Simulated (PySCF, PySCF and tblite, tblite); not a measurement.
# C6H13N: a path driven as ring inversion, and NMR exchange, part 3 of 3

PySCF and tblite. Atoms count from 0.

## Step 14: Single-point energy, minimum 1: PBE0/pcSseg-1 in benzene

Job settings and geometry (Å):

```
{"job": {"kind": "sp", "xc": "PBE0", "basis": "pcSseg-1", "solvent": "benzene", "pop": false}, "charge": 0, "multiplicity": 1}
C      2.242590    -0.097222     0.478598
N      1.083808    -0.210018    -0.375824
C      0.182807    -1.252772     0.095345
C     -1.197364    -1.093801    -0.527442
C     -1.868317     0.185797    -0.012023
C     -0.814078     1.258198     0.289923
C      0.400523     1.056087    -0.616905
H      2.942705     0.616018     0.045910
H      2.731778    -1.069880     0.532343
H      2.000900     0.222374     1.506040
H      0.618817    -2.218106    -0.185041
H      0.083186    -1.239915     1.195717
H     -1.810241    -1.964080    -0.288906
H     -1.083530    -1.052896    -1.611097
H     -2.570945     0.553135    -0.761825
H     -2.437540    -0.031077     0.894074
H     -0.490683     1.187564     1.330844
H     -1.228229     2.256319     0.141952
H      1.114464     1.871121    -0.482914
H      0.072214     1.072769    -1.662800
```

The program printed:

```text
coarse grid: 15640 points
cycle   1  E = -290.7272191331  dE =  7.562e-01  |g| = 3.820e-01  |ddm| = 3.834e+00
cycle   2  E = -290.7216937615  dE =  5.525e-03  |g| = 4.260e-01  |ddm| = 8.320e-01
cycle   3  E = -290.7680748698  dE = -4.638e-02  |g| = 5.546e-02  |ddm| = 4.540e-01
cycle   4  E = -290.7686093599  dE = -5.345e-04  |g| = 1.986e-02  |ddm| = 5.597e-02
cycle   5  E = -290.7686811805  dE = -7.182e-05  |g| = 7.325e-03  |ddm| = 1.997e-02
cycle   6  E = -290.7686918215  dE = -1.064e-05  |g| = 1.221e-03  |ddm| = 6.730e-03
cycle   7  E = -290.7686921408  dE = -3.193e-07  |g| = 3.475e-04  |ddm| = 1.237e-03
final grid: 148080 points
cycle   8  E = -290.8113579958  dE = -6.551e-05  |g| = 9.429e-03  |ddm| = 4.135e-02
cycle   9  E = -290.8113494028  dE =  8.593e-06  |g| = 1.119e-02  |ddm| = 1.895e-02
cycle  10  E = -290.8113812808  dE = -3.188e-05  |g| = 8.305e-04  |ddm| = 1.040e-02
cycle  11  E = -290.8113814087  dE = -1.279e-07  |g| = 2.859e-04  |ddm| = 8.794e-04
cycle  12  E = -290.8113814247  dE = -1.603e-08  |g| = 6.850e-05  |ddm| = 2.454e-04
cycle  13  E = -290.8113814256  dE = -8.347e-10  |g| = 2.350e-05  |ddm| = 7.950e-05
converged SCF energy = -290.8113814256
```

It took 9.7 s on 1 thread of Intel Xeon 6975P-C, shared host; peak memory 0.72 GiB.

This run: HOMO -5.74 eV, LUMO 1.40 eV; dipole 0.88 D.

Single-point energy, saddle of leg 2: PBE0/pcSseg-1 in benzene:

Job settings and geometry (Å):

```
{"job": {"kind": "sp", "xc": "PBE0", "basis": "pcSseg-1", "solvent": "benzene", "pop": false}, "charge": 0, "multiplicity": 1}
C      2.006356    -0.058777     0.792828
N      1.142923    -0.233303    -0.352484
C      0.233042    -1.369675    -0.200551
C     -1.216092    -1.032600    -0.543609
C     -1.677733     0.167131     0.281037
C     -0.738068     1.370020     0.081786
C      0.475826     0.980484    -0.775871
H      2.700848     0.756734     0.594364
H      2.584265    -0.971856     0.936734
H      1.466728     0.159802     1.728018
H      0.589750    -2.183414    -0.846005
H      0.260915    -1.732067     0.835576
H     -1.842452    -1.898582    -0.320918
H     -1.313731    -0.818998    -1.608360
H     -2.700204     0.430408     0.005191
H     -1.689324    -0.123390     1.334347
H     -0.390912     1.737295     1.049057
H     -1.260059     2.192128    -0.409889
H      1.208761     1.790415    -0.768047
H      0.159161     0.838245    -1.813206
```

The program printed:

```text
coarse grid: 15640 points
cycle   1  E = -290.7242018974  dE =  7.501e-01  |g| = 3.824e-01  |ddm| = 3.831e+00
cycle   2  E = -290.7193643627  dE =  4.838e-03  |g| = 4.233e-01  |ddm| = 8.309e-01
cycle   3  E = -290.7651457986  dE = -4.578e-02  |g| = 5.511e-02  |ddm| = 4.495e-01
cycle   4  E = -290.7656865214  dE = -5.407e-04  |g| = 1.776e-02  |ddm| = 5.534e-02
cycle   5  E = -290.7657402915  dE = -5.377e-05  |g| = 7.842e-03  |ddm| = 1.973e-02
cycle   6  E = -290.7657526023  dE = -1.231e-05  |g| = 1.040e-03  |ddm| = 7.037e-03
cycle   7  E = -290.7657528306  dE = -2.284e-07  |g| = 3.360e-04  |ddm| = 1.110e-03
final grid: 148080 points
cycle   8  E = -290.8087531926  dE = -5.056e-05  |g| = 9.190e-03  |ddm| = 3.544e-02
cycle   9  E = -290.8087443896  dE =  8.803e-06  |g| = 1.102e-02  |ddm| = 1.862e-02
cycle  10  E = -290.8087752121  dE = -3.082e-05  |g| = 7.460e-04  |ddm| = 1.025e-02
cycle  11  E = -290.8087753141  dE = -1.020e-07  |g| = 2.605e-04  |ddm| = 7.740e-04
cycle  12  E = -290.8087753272  dE = -1.310e-08  |g| = 6.004e-05  |ddm| = 2.250e-04
cycle  13  E = -290.8087753278  dE = -6.452e-10  |g| = 2.013e-05  |ddm| = 7.301e-05
converged SCF energy = -290.8087753278
```

Run time: 9.7 s. Hardware: 1 thread of Intel Xeon 6975P-C, shared host; peak memory 0.73 GiB.

In short: HOMO -5.61 eV, LUMO 1.36 eV; dipole 0.96 D.

## Step 15: Single-point energy, minimum 2: PBE0/pcSseg-1 in benzene

Job settings and geometry (Å):

```
{"job": {"kind": "sp", "xc": "PBE0", "basis": "pcSseg-1", "solvent": "benzene", "pop": false}, "charge": 0, "multiplicity": 1}
C      1.788894    -0.061941     0.971246
N      1.161694    -0.244527    -0.318606
C      0.263426    -1.392715    -0.401310
C     -1.226265    -1.018281    -0.454567
C     -1.495378     0.188643     0.438551
C     -0.709796     1.405987    -0.068383
C      0.545181     0.953795    -0.842481
H      2.480206     0.777857     0.903491
H      2.364153    -0.956380     1.210948
H      1.089796     0.132786     1.797171
H      0.524579    -1.961240    -1.303818
H      0.445534    -2.039369     0.459949
H     -1.824385    -1.871981    -0.131820
H     -1.518241    -0.776998    -1.478384
H     -2.563837     0.411679     0.459667
H     -1.194737    -0.057185     1.459802
H     -0.423566     2.038006     0.773754
H     -1.331786     2.007015    -0.733733
H      1.291216     1.752204    -0.846494
H      0.280051     0.744072    -1.882330
```

The program printed:

```text
coarse grid: 15640 points
cycle   1  E = -290.7247811532  dE =  7.513e-01  |g| = 3.835e-01  |ddm| = 3.824e+00
cycle   2  E = -290.7197126941  dE =  5.068e-03  |g| = 4.256e-01  |ddm| = 8.356e-01
cycle   3  E = -290.7658915563  dE = -4.618e-02  |g| = 5.576e-02  |ddm| = 4.548e-01
cycle   4  E = -290.7664524585  dE = -5.609e-04  |g| = 1.642e-02  |ddm| = 5.632e-02
cycle   5  E = -290.7664956894  dE = -4.323e-05  |g| = 8.183e-03  |ddm| = 2.024e-02
cycle   6  E = -290.7665091359  dE = -1.345e-05  |g| = 9.605e-04  |ddm| = 7.488e-03
cycle   7  E = -290.7665093292  dE = -1.932e-07  |g| = 3.302e-04  |ddm| = 1.089e-03
final grid: 148080 points
cycle   8  E = -290.8093944552  dE = -5.590e-05  |g| = 9.562e-03  |ddm| = 3.560e-02
cycle   9  E = -290.8093842251  dE =  1.023e-05  |g| = 1.160e-02  |ddm| = 1.955e-02
cycle  10  E = -290.8094181935  dE = -3.397e-05  |g| = 7.733e-04  |ddm| = 1.095e-02
cycle  11  E = -290.8094183023  dE = -1.089e-07  |g| = 2.687e-04  |ddm| = 8.144e-04
cycle  12  E = -290.8094183160  dE = -1.371e-08  |g| = 6.650e-05  |ddm| = 2.465e-04
cycle  13  E = -290.8094183169  dE = -8.072e-10  |g| = 2.016e-05  |ddm| = 8.028e-05
converged SCF energy = -290.8094183169
```

Run time: 9.6 s. Hardware: 1 thread of Intel Xeon 6975P-C, shared host; peak memory 0.71 GiB.

Key values: HOMO -5.62 eV, LUMO 1.39 eV; dipole 0.99 D.

Single-point energy, saddle of leg 3: PBE0/pcSseg-1 in benzene:

Job settings and geometry (Å):

```
{"job": {"kind": "sp", "xc": "PBE0", "basis": "pcSseg-1", "solvent": "benzene", "pop": false}, "charge": 0, "multiplicity": 1}
C      1.628936    -0.201920     1.037256
N      1.219671    -0.219277    -0.349904
C      0.304068    -1.285611    -0.683603
C     -1.093614    -1.167288    -0.042656
C     -1.536785     0.269125     0.315847
C     -0.660951     1.442522    -0.177772
C      0.677482     1.033502    -0.822855
H      2.368800     0.587295     1.170300
H      2.097755    -1.157574     1.271821
H      0.809114    -0.033457     1.747815
H      0.209247    -1.281350    -1.773965
H      0.759409    -2.236646    -0.395076
H     -1.112422    -1.765340     0.870210
H     -1.815813    -1.613168    -0.727795
H     -2.552558     0.417589    -0.054350
H     -1.597454     0.335684     1.404547
H     -0.454362     2.094261     0.673108
H     -1.217127     2.036567    -0.904112
H      1.419272     1.818853    -0.654665
H      0.547333     0.926233    -1.904149
```

The program printed:

```text
coarse grid: 15640 points
cycle   1  E = -290.7198568966  dE =  7.330e-01  |g| = 3.770e-01  |ddm| = 3.820e+00
cycle   2  E = -290.7172090513  dE =  2.648e-03  |g| = 4.072e-01  |ddm| = 8.185e-01
cycle   3  E = -290.7596269895  dE = -4.242e-02  |g| = 5.646e-02  |ddm| = 4.397e-01
cycle   4  E = -290.7602170746  dE = -5.901e-04  |g| = 1.496e-02  |ddm| = 5.773e-02
cycle   5  E = -290.7602497083  dE = -3.263e-05  |g| = 8.439e-03  |ddm| = 1.944e-02
cycle   6  E = -290.7602639910  dE = -1.428e-05  |g| = 8.143e-04  |ddm| = 7.394e-03
cycle   7  E = -290.7602641301  dE = -1.391e-07  |g| = 3.012e-04  |ddm| = 9.598e-04
final grid: 148080 points
cycle   8  E = -290.8038271318  dE = -5.572e-05  |g| = 9.555e-03  |ddm| = 3.636e-02
cycle   9  E = -290.8038171679  dE =  9.964e-06  |g| = 1.156e-02  |ddm| = 1.983e-02
cycle  10  E = -290.8038509547  dE = -3.379e-05  |g| = 7.261e-04  |ddm| = 1.095e-02
cycle  11  E = -290.8038510490  dE = -9.431e-08  |g| = 2.583e-04  |ddm| = 7.786e-04
cycle  12  E = -290.8038510613  dE = -1.233e-08  |g| = 7.124e-05  |ddm| = 2.470e-04
cycle  13  E = -290.8038510623  dE = -9.683e-10  |g| = 1.775e-05  |ddm| = 8.488e-05
converged SCF energy = -290.8038510623
```

Run time: 9.6 s. Hardware: 1 thread of Intel Xeon 6975P-C, shared host; peak memory 0.72 GiB.

Key values: HOMO -5.78 eV, LUMO 1.13 eV; dipole 0.96 D.

## Step 16: The path in numbers

Job settings and geometry (Å):

```
{"job": {"smiles": "CN1CCCCC1", "charge": 0, "mult": 1, "motion": "ring", "what": "6-membered ring", "atoms": [1, 2, 3, 4, 5, 6], "ring": [1, 2, 3, 4, 5, 6], "study": "path", "level": {"kind": "nmr", "xc": "PBE0", "basis": "pcSseg-1", "solvent": "benzene"}, "fields": [90, 270, 700], "first": 5, "seed": 969, "kind": "path"}, "charge": 0, "multiplicity": 1}
C      2.358013    -0.286737     0.031197
N      0.964407    -0.120143    -0.312205
C      0.154553    -1.218406     0.181862
C     -1.274161    -1.096327    -0.337978
C     -1.879120     0.230564     0.105927
C     -0.974157     1.364645    -0.361611
C      0.443360     1.149806     0.158794
H      2.933230     0.530168    -0.402956
H      2.719080    -1.225978    -0.386102
H      2.532953    -0.297613     1.119982
H      0.597653    -2.153580    -0.171189
H      0.143015    -1.243373     1.288879
H     -1.869457    -1.933926     0.030247
H     -1.254602    -1.138430    -1.428016
H     -2.882621     0.348989    -0.307078
H     -1.957740     0.250635     1.196056
H     -1.349753     2.327564    -0.010600
H     -0.947924     1.380514    -1.452178
H      0.440843     1.198083     1.265089
H      1.097281     1.944226    -0.211156
```

The program printed:

```text
stationary points (kcal/mol above the start)
  n  kind          group   xTB      DFT    lowest mode
  0  minimum      Cs       0.00     0.00     143.9
  1  saddle       C1      10.49    12.91    -217.7
  2  intermediate C1       5.42     8.39      86.4
  3  saddle       C1       6.67     9.94     -78.3
  4  intermediate C1       6.09     9.39     106.5
  5  saddle       Cs      10.28    12.94    -194.5
  6  minimum      Cs       0.55     2.90     162.1

GFN2-xTB energies: T/K, barrier G, reaction G (kcal/mol), k forward, k back (1/s)
 150.00    10.45     0.87    0.00159     0.0298
 200.00    10.43     0.88       13.7        126
 250.00    10.44     0.90   3.09e+03   1.88e+04
 298.15    10.48     0.91   1.01e+05   4.71e+05
 350.00    10.54     0.92   1.47e+06   5.55e+06
 400.00    10.62     0.94   9.95e+06   3.24e+07
 500.00    10.83     0.96   1.41e+08   3.73e+08

PBE0/pcSseg-1 + D3(BJ), IEF-PCM benzene energies: T/K, barrier G, reaction G (kcal/mol), k forward, k back (1/s)
 150.00    13.10     3.22   2.36e-07     0.0116
 200.00    13.08     3.23     0.0187       63.5
 250.00    13.09     3.24         16    1.1e+04
 298.15    13.13     3.26   1.24e+03   3.02e+05
 350.00    13.19     3.27   3.45e+04   3.81e+06
 400.00    13.27     3.29   3.73e+05   2.33e+07
 500.00    13.48     3.31   1.02e+07   2.85e+08
```

Barriers by level (kcal/mol; entropies in cal/(mol K)). Zero-point and thermal terms come from xTB in every row. ΔG‡ leaves symmetry out; the rate counts equivalent paths (a factor of 1 or 2) and all 3 saddles; effective ΔG‡, where given, is the barrier that would give that rate by Eyring's equation alone:

```csv
level,ΔE‡,with zero-point,ΔH‡,ΔS‡,ΔG‡ (298 K),ΔE of reaction,k at 298 K (1/s),effective ΔG‡
GFN2-xTB,10.28,10.60,10.44,-0.1,10.48,0.55,1e+05,10.62
"PBE0/pcSseg-1 + D3(BJ), IEF-PCM benzene",12.94,13.26,13.10,-0.1,13.13,2.90,1.2e+03,13.23
```

Sites that the driver pairs across this motion, and where their lines would merge (no couplings; faster rotations, inversion at nitrogen or exchange between molecules can average them sooner):

```csv
nucleus,sites: shielding (ppm),proton frequency (MHz),spread (Hz),coalescence (K),lines at 298 K
¹³C,"C3, C5: 156.6; C3, C5 (end): 165.8",700,1629,not given,–
¹⁵N,N1: 208.9; N1 (end): 231.3,700,1588,not given,–
¹³C,C0: 138.1; C0 (end): 145.8,700,1348,not given,–
¹H,"H11, H18: 30.00; H11, H18 (end): 28.86",700,796,not given,–
¹H,H15: 30.68; H15 (end): 29.85,700,579,not given,–
¹³C,"C2, C6: 127.7; C2, C6 (end): 130.7",700,528,not given,–
¹H,"H13, H17: 30.17; H13, H17 (end): 30.80",700,444,not given,–
¹³C,C4: 158.8; C4 (end): 157.5,700,229,not given,–
```

A dash: the driver gave no coalescence for this row (it judged the minor form too scarce).

Rows that set an atom against itself at the end compare its shielding in the two forms.

## Step 17: What came out

The summary covers parts 1 to 3.

```
                                         quantity                               value
barrier (PBE0/pcSseg-1 + D3(BJ), IEF-PCM benzene)  ΔE‡ 12.9, ΔG‡(298 K) 13.1 kcal/mol
                               barrier (GFN2-xTB)                   ΔE‡ 10.3 kcal/mol
                                    rate at 298 K                         1.2e+03 s⁻¹
                                  end of the path         2.9 kcal/mol from the start
```

The barrier is 12.9 kcal/mol at the DFT level (xTB: 10.3); with thermal terms and the count of paths the DFT value gives a rate of 1.2e+03 s⁻¹ at 298 K. An error of 1.4 kcal/mol changes that rate tenfold.
